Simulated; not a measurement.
**AlNH4O2 (SMILES [NH2][Al]([OH])[OH]): PBE0/6-311+G(d,p)**

Aim: the energy change on altering one bond length of AlNH4O2 at PBE0/6-311+G**, from 2 runs. 

Program for the calculation: unnamed code.

50 further runs of the same task are left out: 50 set aside as unsound or not needed.

### 1 The molecule

AlNH4O2 has 8 atoms, charge 0, and is taken as a singlet. As SMILES, `[NH2][Al]([OH])[OH]`. Geometry: relaxed at PBE0-D4/def2-TZVP. This is one conformer, not always the lowest.

Bond lengths: N1–Al2 1.760 Å, Al2–O3 1.695 Å, Al2–O4 1.692 Å, N1–H5 1.005 Å, N1–H6 1.006 Å, O3–H7 0.954 Å, O4–H8 0.955 Å. Angles: N1–Al2–O3 123.6°, N1–Al2–O4 117.6°, O3–Al2–O4 118.8°, Al2–N1–H5 126.0°, Al2–N1–H6 123.5°, Al2–O3–H7 124.8°, Al2–O4–H8 122.2°, H5–N1–H6 110.5°.

### 2 A single-point energy at PBE0/6-311+G(d,p)

input.yaml reads:

```yaml
crystal:
  periodic: [false, false, false]
  atoms:
    - {symbol: "N", position_ang: [-0.453400, 1.370900, 0.159000]}
    - {symbol: Al, position_ang: [0.021900, -0.314300, -0.015200]}
    - {symbol: O, position_ang: [1.569400, -0.806100, -0.500900]}
    - {symbol: O, position_ang: [-1.140100, -1.496100, 0.324200]}
    - {symbol: H, position_ang: [0.132800, 2.170000, -0.009000]}
    - {symbol: H, position_ang: [-1.372600, 1.662000, 0.447700]}
    - {symbol: H, position_ang: [2.287000, -0.213800, -0.712700]}
    - {symbol: H, position_ang: [-0.952800, -2.429800, 0.251200]}
basis:
  gaussian: {orbitals: 6-311+G_st__st_-spherical.json}
hamiltonian: {xc: {name: PBE0}}
accuracy: high
output: {orbitals: {seedname: orbitals}}
```

The basis set 6-311+G** is read from a file made from the Basis Set Exchange's data (not shown).

Run with:

```sh
dft run input.yaml --threads 1 --pin off --max-ram 3480MiB --events-out events.jsonl --progress --plain --runs-dir runs
```

Log:

```text
Warning: RAYON_NUM_THREADS=1 ignored (pool sized by the plan → 1); use --threads N
Functional definition: PBE0
  name "PBE0"
  parameter a = 0.25
  parameter kappa = 0.804
  parameter beta = 0.06672455060314922
  exchange = (1 - a)*pbe_x(kappa = kappa, mu = beta*pi^2/3) + a*exact_x
  correlation = pbe_c(beta = beta)
2215 factors; integrals over basis functions are off by at most 1.9e-8 eV
mean field evaluation 1: about -12225.8383 eV, gradient 1.0e2 eV
mean field evaluation 2: about -12197.3753 eV, gradient 1.5e2 eV
mean field evaluation 4: about -12242.7801 eV, gradient 8.3e0 eV
mean field evaluation 8: about -12243.0107 eV, gradient 1.2e-1 eV
mean field evaluation 16: about -12243.0107 eV, gradient 1.7e-5 eV
mean field -12243.01068031 eV, -449.9223438907 hartree, gradient 4.4e-8 eV, S^2 0.000000; 0 other end points of the search recorded, 0 dependent functions left out
reference -12243.01068674 eV, -449.9223441269 hartree; 20, 20 occupied and 100, 100 virtual orbitals, 2215 factors
Total energy: -12243.01068674 eV, -449.9223441269 hartree
```

It took 8.1 s on 1 thread of Arm Neoverse V2, shared host; peak memory 0.4 GiB.

### 3 The distorted shape at the same level

job.yaml reads:

```yaml
crystal:
  periodic: [false, false, false]
  atoms:
    - {symbol: N, position_ang: [-0.917641, 1.518437, 0.304707]}
    - {symbol: Al, position_ang: [-0.442341, -0.166763, 0.130507]}
    - {symbol: O, position_ang: [1.569400, -0.806100, -0.500900]}
    - {symbol: O, position_ang: [-1.604341, -1.348563, 0.469907]}
    - {symbol: H, position_ang: [-0.331441, 2.317537, 0.136707]}
    - {symbol: H, position_ang: [-1.836841, 1.809537, 0.593407]}
    - {symbol: H, position_ang: [2.287000, -0.213800, -0.712700]}
    - {symbol: H, position_ang: [-1.417041, -2.282263, 0.396907]}
basis:
  gaussian:
    orbitals: 6-311+G_st__st_-spherical.json
hamiltonian:
  xc: {name: PBE0}
accuracy: high
output:
  orbitals: {seedname: orbitals}
```

The basis set 6-311+G** is read from a file made from the Basis Set Exchange's data (not shown).

Run with:

```sh
dft run job.yaml --threads 1 --pin off --max-ram 3480MiB --events-out events.jsonl --progress --plain --runs-dir runs
```

Log:

```text
Warning: RAYON_NUM_THREADS=1 ignored (pool sized by the plan → 1); use --threads N
[... 7 set-up lines as earlier in the session ...]
2209 factors; integrals over basis functions are off by at most 1.2e-8 eV
mean field evaluation 1: about -12223.3845 eV, gradient 1.0e2 eV
mean field evaluation 2: about -12176.9388 eV, gradient 1.7e2 eV
mean field evaluation 4: about -12241.0313 eV, gradient 1.4e1 eV
mean field evaluation 8: about -12241.4614 eV, gradient 1.1e0 eV
mean field evaluation 16: about -12241.4636 eV, gradient 5.9e-5 eV
mean field -12241.46357531 eV, -449.8654888307 hartree, gradient 1.9e-8 eV, S^2 0.000000; 0 other end points of the search recorded, 0 dependent functions left out
reference -12241.46358125 eV, -449.8654890488 hartree; 20, 20 occupied and 100, 100 virtual orbitals, 2209 factors
Total energy: -12241.46358125 eV, -449.8654890488 hartree
```

Wall time 8.1 s (1 thread of Arm Neoverse V2, shared host); peak memory 0.39 GiB.

### 4 Results

At PBE0/6-311+G**:

```
                                                          quantity          value
                                         first shape: total energy  -449.92234 Eh
                                          first shape: HOMO energy       -7.47 eV
                                          first shape: LUMO energy       -0.70 eV
                                        first shape: HOMO–LUMO gap        6.77 eV
                                     distorted shape: total energy  -449.86549 Eh
                                      distorted shape: HOMO energy       -7.58 eV
                                      distorted shape: LUMO energy       -1.43 eV
                                    distorted shape: HOMO–LUMO gap        6.15 eV
energy change with the Al2–O3 bond stretched from 1.695 to 2.203 Å       1.547 eV
```

**Reading.** With the Al2–O3 bond stretched from 1.695 to 2.203 Å the energy rises by 1.55 eV (149 kJ/mol). The first shape isn't relaxed at this level, so the change isn't measured from a minimum.
